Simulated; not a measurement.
# RbCoW4: one candidate structure, part 2 of 4

Aim: relax RbCoW4 from this start, HoCdCu4 type (F-43m, No. 216), and see where it ends.

DFT PBE, scalar-relativistic, plane waves, PAW.

## Step 3: Coarse relaxation

File input.yaml:

```yaml
crystal:
  lattice:
    - [0.0, 3.7738563755, 3.7738563755]
    - [3.7738563755, 0.0, 3.7738563755]
    - [3.7738563755, 3.7738563755, 0.0]
  atoms:
    - { symbol: Rb, position: [0.0, 0.0, 0.0] }
    - { symbol: Co, position: [0.25, 0.25, 0.25], spin: 1.71 }
    - { symbol: W, position: [0.62577, 0.12269, 0.62577] }
    - { symbol: W, position: [0.62577, 0.62577, 0.12269] }
    - { symbol: W, position: [0.62577, 0.62577, 0.62577] }
    - { symbol: W, position: [0.12269, 0.62577, 0.62577] }
basis:
  ecutwfc: 420
kpoints:
  mp_grid: { grid: [4, 4, 4] }
hamiltonian:
  xc: pbe
scf:
  occupations: { method: gaussian, width: 0.1 }
  lower_state_search: "off"
output:
  forces: true
  stress: true
  eigenvalues: true
  populations: true
magnetization:
  spin_polarized: true
relax:
  adjacent_minimum: "off"
  f_tol: 0.04
  max_steps: 70
  cell: { stress_tol: 0.4 }
```

On the command line:

```sh
dft run input.yaml --threads 1 --pin off --max-ram 2560MiB --backend cpu --events-out ev --progress --plain --runs-dir out
```

Log:

```text
Warning: RAYON_NUM_THREADS=1 ignored (pool sized by the plan → 1); use --threads N
Engine: dft, x86_64-unknown-linux-gnu
Pseudopotentials: kind: paw
Pseudopotential: Rb, paw, valence charge 9, recommended cutoff 420 eV (normal), Rb.paw
Pseudopotential: Co, paw, valence charge 17, recommended cutoff 420 eV (normal), Co.paw
Pseudopotential: W, paw, valence charge 14, recommended cutoff 420 eV (normal), W.paw
Functional definition: PBE
  parameter kappa = 0.804
  parameter beta = 0.06672455060314922
  exchange = pbe_x(kappa = kappa, mu = beta*pi^2/3)
  correlation = pbe_c(beta = beta)
Crystal: 6 atoms, lattice volume = 107.494 Å³
Basis set: ecut = 420 eV, 2085 PW (Γ), exchange–correlation on 72×72×72 points (8 copies of the dense FFT grid, shifted against one another)
Bands: 51, of which v1, the nominal top of the filled ones, is band 41 counted from 1 (40 counted from 0)
Symmetry: 24 space group operations
Space group: F-43m (ITA 216), of the structure as read, at distance tolerance 4.8e-5 Å
Magnetic group: BNS 216.74 (UNI 1576), of the structure as read, at distance tolerance 4.8e-5 Å
k-points: 8 of 64 (time reversal used)
Non-local potential: Rb, projectors of the file, l = 0: 3, l = 1: 2, l = 2: 2
Non-local potential: Co, projectors of the file, l = 0: 3, l = 1: 2, l = 2: 3, l = 3: 1
Non-local potential: W, projectors of the file, l = 0: 3, l = 1: 2, l = 2: 2, l = 3: 1
PAW form: soft (Blöchl's): semilocal exchange-correlation on the pseudo side does not see the compensation charge
PAW one-centre angular grid: Rb, 110 points (default); XC on 64 Gauss nodes
PAW one-centre angular grid: Co, 590 points (default); XC on 64 Gauss nodes
PAW one-centre angular grid: W, 590 points (default); XC on 64 Gauss nodes
Initial density: superposition of atomic densities (chi_scale 0.1, normalization cell, long waves kept (reshape's long-wave potential 0.00 eV rms))
Starting moments: Σ|m| = 1.71 μB on 1 of 6 sites
Initial wavefunctions: pseudopotential atomic-orbital guess
Functional: x = pbe(κ = 0.804, μ = 0.2195149727645171), c = pbe(β = 0.06672455060314922)
SCF iter   1: F=—  HF=-49924.667018 eV  |F-HF|=—  |Δ(HF+E_count)|=         —  Δρ=7.62e-2 (↑3.84e-2 ↓7.62e-2)  dr2=1.19e1  dr2_m=4.87e-1  M=2.009 μB ∫|m|=2.252 μB  β_m=1.00  ethr=3.10e-3  ⟨swp⟩=6.0  Hψ=2912  notcnv=0
preconditioner: auto → Kerker (q_TF=auto, 2.608 Å⁻¹)  [metal: Δε(μ)=0.053 eV  Ē_g=5.680 eV  σ=0.100 eV  W_gap=0.29  n_scr=26 (ndim 8)  ℏωp=22.7 eV  f_vac=0.000  D(μ)=4.21/eV (n_scr^D=26)]
spin=Collinear: Kerker preconditioning applied to the charge; magnetization (m = ρ↑ − ρ↓) channel mixes plain (no charge-response kernel on spin).
SCF iter   2: F=—  HF=-49925.143859 eV  |F-HF|=—  |Δ(HF+E_count)|=   4.77e-1  Δρ=1.53e-1 (↑3.58e-2 ↓1.53e-1)  dr2=3.33e1  dr2_m=3.91e0  M=0.843 μB ∫|m|=0.993 μB  β_m=0.30  ethr=3.10e-3  ⟨swp⟩=2.3  Hψ=1669  notcnv=0  defer=56
SCF iter   3: F=—  HF=-49923.606417 eV  |F-HF|=—  |Δ(HF+E_count)|=    1.54e0  Δρ=3.56e-2 (↑2.42e-2 ↓3.56e-2)  dr2=3.37e0  dr2_m=4.93e-2  M=1.761 μB ∫|m|=2.028 μB  β_m=1.00  ethr=3.10e-3  ⟨swp⟩=2.2  Hψ=1630  notcnv=0  defer=51
SCF iter   4: F=—  HF=-49923.071496 eV  |F-HF|=—  |Δ(HF+E_count)|=   5.35e-1  Δρ=9.14e-3 (↑5.76e-3 ↓9.14e-3)  dr2=6.68e-2  dr2_m=3.74e-2  M=1.558 μB ∫|m|=1.892 μB  β_m=0.30  ethr=3.10e-3  ⟨swp⟩=2.8  Hψ=1360  notcnv=0  defer=47
SCF iter   5: F=—  HF=-49923.103164 eV  |F-HF|=—  |Δ(HF+E_count)|=   3.17e-2  Δρ=1.03e-2 (↑3.54e-3 ↓1.03e-2)  dr2=6.56e-2  dr2_m=3.53e-2  M=1.516 μB ∫|m|=1.861 μB  β_m=0.30  ethr=8.14e-5  ⟨swp⟩=1.7  Hψ=1085  notcnv=0  defer=47
SCF iter   6: F=—  HF=-49923.117825 eV  |F-HF|=—  |Δ(HF+E_count)|=   1.47e-2  Δρ=3.94e-3 (↑3.94e-3 ↓8.31e-4)  dr2=1.74e-2  dr2_m=3.59e-3  M=1.568 μB ∫|m|=1.915 μB  β_m=1.00  ethr=8.00e-5  ⟨swp⟩=2.0  Hψ=1201  notcnv=0  defer=47
SCF iter   7: F=—  HF=-49923.129321 eV  |F-HF|=—  |Δ(HF+E_count)|=   1.15e-2  Δρ=2.31e-3 (↑1.05e-3 ↓2.31e-3)  dr2=3.03e-3  dr2_m=2.54e-3  M=1.526 μB ∫|m|=1.888 μB  β_m=0.30  ethr=2.12e-5  ⟨swp⟩=1.8  Hψ=961  notcnv=0  defer=47
SCF iter   8: F=—  HF=-49923.132850 eV  |F-HF|=—  |Δ(HF+E_count)|=   3.53e-3  Δρ=2.88e-3 (↑1.21e-3 ↓2.88e-3)  dr2=1.78e-2  dr2_m=7.50e-4  M=1.572 μB ∫|m|=1.931 μB  β_m=1.00  ethr=3.70e-6  ⟨swp⟩=2.0  Hψ=1405  notcnv=0  defer=47
SCF iter   9: F=—  HF=-49923.133354 eV  |F-HF|=—  |Δ(HF+E_count)|=   5.04e-4  Δρ=1.61e-3 (↑1.18e-3 ↓1.61e-3)  dr2=8.84e-3  dr2_m=5.76e-5  M=1.578 μB ∫|m|=1.940 μB  β_m=1.00  ethr=3.70e-6  ⟨swp⟩=1.2  Hψ=781  notcnv=0  defer=47
SCF iter  10: F=—  HF=-49923.134107 eV  |F-HF|=—  |Δ(HF+E_count)|=   7.53e-4  Δρ=1.58e-3 (↑3.70e-4 ↓1.58e-3)  dr2=1.51e-3  dr2_m=9.30e-4  M=1.558 μB ∫|m|=1.924 μB  β_m=0.30  ethr=3.70e-6  ⟨swp⟩=1.7  Hψ=817  notcnv=0  defer=47
SCF iter  11: F=—  HF=-49923.134784 eV  |F-HF|=—  |Δ(HF+E_count)|=   6.76e-4  Δρ=1.34e-3 (↑1.07e-4 ↓1.34e-3)  dr2=1.78e-3  dr2_m=4.79e-4  M=1.558 μB ∫|m|=1.924 μB  β_m=0.30  ethr=1.84e-6  ⟨swp⟩=1.0  Hψ=769  notcnv=0  defer=47
SCF iter  12: F=—  HF=-49923.135093 eV  |F-HF|=—  |Δ(HF+E_count)|=   3.09e-4  Δρ=4.20e-4 (↑8.09e-5 ↓4.20e-4)  dr2=1.97e-4  dr2_m=4.26e-5  M=1.566 μB ∫|m|=1.931 μB  β_m=0.30  ethr=1.84e-6  ⟨swp⟩=1.1  Hψ=771  notcnv=0  defer=47
SCF iter  13: F=—  HF=-49923.135296 eV  |F-HF|=—  |Δ(HF+E_count)|=   2.03e-4  Δρ=1.41e-4 (↑1.23e-4 ↓1.41e-4)  dr2=5.61e-7  dr2_m=1.69e-5  M=1.571 μB ∫|m|=1.936 μB  β_m=1.00  ethr=2.40e-7  ⟨swp⟩=1.8  Hψ=784  notcnv=0  defer=47
SCF iter  14: F=—  HF=-49923.135399 eV  |F-HF|=—  |Δ(HF+E_count)|=   1.03e-4  Δρ=2.10e-4 (↑1.00e-4 ↓2.10e-4)  dr2=1.51e-5  dr2_m=2.34e-5  M=1.576 μB ∫|m|=1.941 μB  β_m=1.00  ethr=6.84e-10  ⟨swp⟩=3.0  Hψ=1641  notcnv=0  defer=47
SCF iter  15: F=—  HF=-49923.135449 eV  |F-HF|=—  |Δ(HF+E_count)|=   5.00e-5  Δρ=1.94e-4 (↑6.63e-5 ↓1.94e-4)  dr2=1.99e-5  dr2_m=1.57e-5  M=1.580 μB ∫|m|=1.945 μB  β_m=1.00  ethr=6.84e-10  ⟨swp⟩=2.5  Hψ=1444  notcnv=0  defer=47
SCF iter  16: F=—  HF=-49923.135491 eV  |F-HF|=—  |Δ(HF+E_count)|=   4.19e-5  Δρ=2.88e-4 (↑4.85e-5 ↓2.88e-4)  dr2=8.26e-5  dr2_m=2.54e-5  M=1.584 μB ∫|m|=1.950 μB  β_m=1.00  ethr=6.84e-10  ⟨swp⟩=2.2  Hψ=1435  notcnv=0  defer=47
SCF iter  17: F=—  HF=-49923.135517 eV  |F-HF|=—  |Δ(HF+E_count)|=   2.52e-5  Δρ=2.74e-4 (↑3.65e-5 ↓2.74e-4)  dr2=1.08e-4  dr2_m=1.66e-5  M=1.588 μB ∫|m|=1.953 μB  β_m=1.00  ethr=6.84e-10  ⟨swp⟩=2.1  Hψ=1432  notcnv=0  defer=47
SCF iter  18: F=—  HF=-49923.135541 eV  |F-HF|=—  |Δ(HF+E_count)|=   2.42e-5  Δρ=3.39e-4 (↑6.71e-5 ↓3.39e-4)  dr2=1.95e-4  dr2_m=1.98e-5  M=1.591 μB ∫|m|=1.957 μB  β_m=1.00  ethr=6.84e-10  ⟨swp⟩=2.0  Hψ=1429  notcnv=0  defer=47
SCF iter  19: F=—  HF=-49923.135553 eV  |F-HF|=—  |Δ(HF+E_count)|=   1.26e-5  Δρ=2.15e-4 (↑7.94e-5 ↓2.15e-4)  dr2=1.10e-4  dr2_m=5.06e-6  M=1.593 μB ∫|m|=1.959 μB  β_m=0.30  ethr=6.84e-10  ⟨swp⟩=2.2  Hψ=1409  notcnv=0  defer=47
Mixer restart at iter 19: flushing history
spin-set hold released at iteration 19 (site moments' squared step at or under half its running peak, from the soft ceiling on): the magnetisation degrees of freedom join the quasi-Newton model from the next iteration; the mixer history was flushed
SCF iter  20: F=—  HF=-49923.135595 eV  |F-HF|=—  |Δ(HF+E_count)|=   4.15e-5  Δρ=6.94e-4 (↑2.03e-4 ↓6.94e-4)  dr2=7.51e-4  dr2_m=6.20e-5  M=1.587 μB ∫|m|=1.953 μB  β_m=0.22  ethr=6.84e-10  ⟨swp⟩=3.0  Hψ=1669  notcnv=0  defer=47  recentre
SCF iter  21: F=—  HF=-49923.135578 eV  |F-HF|=—  |Δ(HF+E_count)|=   1.66e-5  Δρ=3.40e-4 (↑4.69e-5 ↓3.40e-4)  dr2=1.69e-4  dr2_m=2.37e-5  M=1.595 μB ∫|m|=1.961 μB  β_m=0.03  ethr=6.84e-10  ⟨swp⟩=3.0  Hψ=1642  notcnv=0  defer=47
SCF iter  22: F=—  HF=-49923.135580 eV  |F-HF|=—  |Δ(HF+E_count)|=   1.95e-6  Δρ=6.34e-5 (↑6.34e-5 ↓3.31e-5)  dr2=1.66e-6  dr2_m=1.91e-6  M=1.593 μB ∫|m|=1.959 μB  β_m=0.10  ethr=6.84e-10  ⟨swp⟩=2.3  Hψ=1452  notcnv=0  defer=47
SCF iter  23: F=—  HF=-49923.135596 eV  |F-HF|=—  |Δ(HF+E_count)|=   1.57e-5  Δρ=1.28e-4 (↑1.28e-4 ↓1.02e-4)  dr2=1.30e-6  dr2_m=1.28e-5  M=1.594 μB ∫|m|=1.960 μB  β_m=0.38  ethr=6.84e-10  ⟨swp⟩=2.0  Hψ=1429  notcnv=0  defer=47
SCF iter  24: F=—  HF=-49923.135607 eV  |F-HF|=—  |Δ(HF+E_count)|=   1.15e-5  Δρ=1.86e-4 (↑6.30e-5 ↓1.86e-4)  dr2=2.20e-5  dr2_m=1.49e-5  M=1.599 μB ∫|m|=1.966 μB  β_m=0.91  ethr=6.84e-10  ⟨swp⟩=3.0  Hψ=1473  notcnv=0  defer=47
SCF iter  25: F=—  HF=-49923.135611 eV  |F-HF|=—  |Δ(HF+E_count)|=   3.08e-6  Δρ=1.37e-4 (↑3.07e-5 ↓1.37e-4)  dr2=2.76e-5  dr2_m=3.20e-6  M=1.605 μB ∫|m|=1.972 μB  β_m=0.95  ethr=6.84e-10  ⟨swp⟩=3.0  Hψ=1580  notcnv=0  defer=47
SCF iter  26: F=—  HF=-49923.135611 eV  |F-HF|=—  |Δ(HF+E_count)|=   3.21e-8  Δρ=1.65e-5 (↑9.96e-6 ↓1.65e-5)  dr2=5.62e-7  dr2_m=2.79e-8  M=1.604 μB ∫|m|=1.971 μB  β_m=0.98  ethr=6.84e-10  ⟨swp⟩=2.0  Hψ=1426  notcnv=0  defer=47
SCF iter  27: F=—  HF=-49923.135611 eV  |F-HF|=—  |Δ(HF+E_count)|=   8.90e-8  Δρ=2.09e-5 (↑3.87e-6 ↓2.09e-5)  dr2=6.10e-7  dr2_m=8.07e-8  M=1.605 μB ∫|m|=1.972 μB  β_m=0.98  ethr=6.84e-10  ⟨swp⟩=1.7  Hψ=823  notcnv=0  defer=47
SCF iter  28: F=—  HF=-49923.135611 eV  |F-HF|=—  |Δ(HF+E_count)|=   3.94e-9  Δρ=1.18e-5 (↑3.09e-6 ↓1.18e-5)  dr2=2.20e-7  dr2_m=2.02e-8  M=1.606 μB ∫|m|=1.972 μB  β_m=0.99  ethr=6.84e-10  ⟨swp⟩=1.0  Hψ=769  notcnv=0  defer=47
SCF iter  29: F=-49923.135611 eV  HF=-49923.135611 eV  |F-HF|=1.66e-8  |Δ(HF+E_count)|=   5.51e-9  Δρ=3.46e-6 (↑7.38e-7 ↓3.46e-6)  dr2=1.84e-8  dr2_m=1.86e-9  M=1.605 μB ∫|m|=1.972 μB  ethr=1.22e-10  ⟨swp⟩=8.5  Hψ=2837  notcnv=0
SCF 1 converged in 29 iterations: F = -49923.135611 eV  dr2 = 1.84e-8
relax step   1: F+E_penalty+E_count = -49923.13561060 eV  Δ(F+E_penalty+E_count) = +0.000e0 eV  max|allowed force component| = 1.858e-1 eV/Å  Δτ_max = 0.0000 Å  P = +9.322 GPa  Ω = 107.494 Å³  (29 SCF iters, dr2 threshold 1.00e-7 eV, accepted)
[... 24 lines left out ...]
relax step   2: F+E_penalty+E_count = -49923.07574329 eV  Δ(F+E_penalty+E_count) = +5.987e-2 eV  max|allowed force component| = 2.223e-2 eV/Å  Δτ_max = 0.0097 Å  P = -8.776 GPa  Ω = 122.368 Å³  energy of the carried Pulay correction = -4.834e-3 eV  (16 SCF iters, dr2 threshold 6.00e-7 eV, rejected (line search))
[... 24 lines left out ...]
relax step   3: F+E_penalty+E_count = -49923.31839728 eV  Δ(F+E_penalty+E_count) = -1.828e-1 eV  max|allowed force component| = 2.480e-2 eV/Å  Δτ_max = 0.0075 Å  P = -0.819 GPa  Ω = 114.688 Å³  energy of the carried Pulay correction = -2.418e-3 eV  (16 SCF iters, accepted)
[... 14 lines left out ...]
relax step   4: F+E_penalty+E_count = -49923.32040987 eV  Δ(F+E_penalty+E_count) = -2.013e-3 eV  max|allowed force component| = 2.234e-2 eV/Å  Δτ_max = 0.0006 Å  P = -0.080 GPa  Ω = 114.081 Å³  energy of the carried Pulay correction = -2.220e-3 eV  (9 SCF iters, dr2 threshold 6.00e-7 eV, accepted)
[... 16 lines left out ...]
relax step   5: F+E_penalty+E_count = -49923.32276018 eV  Δ(F+E_penalty+E_count) = -2.350e-3 eV  max|allowed force component| = 2.235e-2 eV/Å  Δτ_max = 0.0000 Å  P = -0.071 GPa  Ω = 114.081 Å³  stress off target by 7.12e-2 GPa  SCF on the basis re-selected at this cell (its energy is not comparable with the rows above)  (9 SCF iters)
basis re-selected at this cell: Δ(F+E_penalty+E_count) = -2.350e-3 eV, ΔP = +0.009 GPa vs the last step (what re-selecting the basis moved, of the pressure what is left beyond the Pulay correction that the steps carried, after the strain that the cell walked since its last selection, with what the two solves' SCF thresholds leave and, on support functions, any second-order correction that the steps lacked; it is no measure of the basis error at this ecutwfc). The dense FFT grid was sized anew with the basis: this SCF ran on 40×40×40 points, the steps before it on 36×36×36, so part of this shift can come from that change (see relax.cell in the input reference). This SCF's stress stands 7.12e-2 GPa from its target on what of the cell is left free (relax.cell.stress_tol is 4.00e-1 GPa) and its largest allowed force component is 2.24e-2 eV/Å (relax.f_tol is 4.00e-2 eV/Å): within both
SCF converged after 9 iterations
Magnetization: 1.9261 μB (41.9631 up, 40.0369 down)
Absolute magnetization: 2.2923 μB (∫|ρ↑−ρ↓|, with the PAW one-centre terms)
Spin contamination: 0.3336 ħ² per cell (⟨S²⟩ above its minimum at these occupations)
Per-site moments (μB) at R_I (Å): [(0.004206614848796887, 1.316462825887716), (1.7836510567039938, 1.3167451281624618), (0.050483478582916345, 1.1214793224694615), (0.05048347858291627, 1.1214793224694615), (0.05048347858291616, 1.1214793224694615), (0.05048347858291644, 1.1214793224694615)]
Free energy (F): -49923.322760 eV
Harris-Foulkes:  -49923.322760 eV  (|F-HF|=2.04e-10)
Internal energy: -49923.290014 eV  (E = F + TS)
E sigma→0 (E₀):  -49923.306387 eV
Entropy (-TS):   -0.032746 eV (-5.458 meV/atom)
Fermi energy:    15.793438 eV
--- Per-component energies (eV) ---
  E_band       = -929.754617
  E_kinetic    = 2433.307683
  E_local      = -7380.729739  (includes V_loc(G=0)·N_el)
  E_nonlocal   = 645.128135
  E_hartree    = 2843.379630
  E_xc         = -1348.709908
  E_vxc        = -1286.102503  (∫ρ·V_xc dr)
  E_paw        = -38385.788580  (= ΣΔE_a)
  E_vpaw       = -1028.116346  (= ΣTr[D̂ρ^β])
  E_aug_tail   = -0.000154  (compensation charges beyond the density's cutoff)
  E_ewald      = -8729.877080
  E_smearing   = -0.032746  (= −TS)
  E_closure    = 0.000000  (closes the sum)
  Σ components = -49923.322760   (vs F -49923.322760, Δ=0.00e0)
--- Forces (eV/Å), atoms counted from 1 ---
  atom   1  Rb     0.00000000    -0.00000000    -0.00000000
  atom   2  Co     0.00000000    -0.00000000     0.00000000
  atom   3  W      0.02235485    -0.02235485     0.02235485
  atom   4  W      0.02235485     0.02235485    -0.02235485
  atom   5  W     -0.02235485    -0.02235485    -0.02235485
  atom   6  W     -0.02235485     0.02235485     0.02235485
  max |Σ_I F_I| component: 1.46e-16 eV/Å
--- Stress (GPa, compression-positive) ---
       -0.071169       0.000000       0.000000
        0.000000      -0.071169      -0.000000
        0.000000      -0.000000      -0.071169
  P = ⅓ Tr σ = -0.0712 GPa (-0.712 kbar)
--- Band table (eV; the first three rows and the last of 16) ---
  k-point 0 ↑: bands = ["-80.0657", "-57.8938", "-57.7654", "-57.7654", "-57.7654", "-43.3272", "-43.3272", "-43.3272", "-22.9962", "-22.4580", "-22.4580", "-22.4580", "-22.2957", "-22.2957", "-21.7878", "-21.7878", "-21.7878", "-21.4932", "-21.4932", "-21.4932", "-10.1789", "5.1711", "5.1711", "5.1711", "8.2527", "10.8969", "11.6692", "11.6692", "11.6692", "13.2798", "13.2798", "13.5953", "13.5953", "13.5953", "13.7524", "13.7524", "13.9286", "13.9286", "13.9286", "17.7690", "17.7690", "17.7690", "18.0655", "18.0655", "18.0655", "18.1950", "18.1950", "18.2083", "18.4466", "18.4466", "18.4466"]
[... 3 lines left out ...]
--- Relaxed structure (4 steps of the walk, 3 accepted, 1 SCFs on fresh bases) ---
  F+E_penalty+E_count = -49923.32276018 eV   max|allowed force component| = 2.235e-2 eV/Å   (the final SCF, on the basis selected at the relaxed cell)
  cell:  # Å, volume = 114.0813 Å³
    - [-6.114446439474708e-34, 3.8494153928418315, 3.8494153928418315]
    - [3.8494153928418315, -2.140056253816148e-33, 3.8494153928418315]
    - [3.8494153928418315, 3.8494153928418315, -3.6686678636848253e-33]
  atoms:
    - { symbol: Rb, position: [-5.865563538299643e-20, -1.7955806749896683e-20, 1.3167591616591256e-20] }
    - { symbol: Co, position: [0.25000000000000006, 0.25000000000000006, 0.25000000000000006] }
    - { symbol: W, position: [0.6251474117416151, 0.12455776477515501, 0.6251474117416151] }
    - { symbol: W, position: [0.6251474117416151, 0.6251474117416151, 0.12455776477515501] }
    - { symbol: W, position: [0.6251474117416151, 0.6251474117416151, 0.6251474117416151] }
    - { symbol: W, position: [0.12455776477515501, 0.6251474117416151, 0.6251474117416151] }
--- Löwdin populations: 6 sites ---
  site symbol       q [e]    m [muB]
     0     Rb      8.5015    -0.0073
     1     Co     16.4920     1.7611
     2      W     14.0622     0.0596
     3      W     14.0622     0.0596
     4      W     14.0622     0.0596
     5      W     14.0622     0.0596
  spilling = 0.009242 (of n_electrons = 82.000000)
```

It took 79 s on 1 thread of AMD EPYC 7R43 (Zen 3), shared host; peak memory 0.47 GiB.

Step by step:

| step | energy from step 1 (eV/cell) | largest force component (eV/Å) | pressure (GPa) | volume (Å³) |
| --- | --- | --- | --- | --- |
| 1 | 0.0000 | 0.1858 | 9.32 | 107.49 |
| 2 | 0.0599 | 0.0222 | -8.78 | 122.37 |
| 3 | -0.1828 | 0.0248 | -0.82 | 114.69 |
| 4 | -0.1848 | 0.0223 | -0.08 | 114.08 |
| 5 | -0.1871 | 0.0224 | -0.07 | 114.08 |

Step 1 is the start. Step 5 repeats the geometry before it on a plane-wave basis chosen anew for that cell, so its energy need not be comparable with the rows above. Step 2 was tried and not accepted.

Lengths and angles in the start's conventional setting:

|  | before | after | change |
| --- | --- | --- | --- |
| a (Å) | 7.548 | 7.699 | +2.0 % |
| b (Å) | 7.548 | 7.699 | +2.0 % |
| c (Å) | 7.548 | 7.699 | +2.0 % |
| volume (Å³/atom) | 17.92 | 19.01 | +6.1 % |
| shortest distance (Å) | 2.652 | 2.719 | +2.5 % |
| space group (0.01 Å) | F-43m | F-43m | same |

Forces and stress were held to the start's 24 operations: a distortion of lower symmetry was not tested.

Per atom:

```csv
atom,moment in the atom's sphere (μB),Löwdin electrons
Rb1,0.00,8.50
Co2,1.78,16.49
W3,0.05,14.06
W4,0.05,14.06
W5,0.05,14.06
W6,0.05,14.06
```

The Löwdin counts miss 0.76 of the 82 electrons, which the atomic orbitals do not span, so they are no charges.

(Continued in part 3 of 4.)
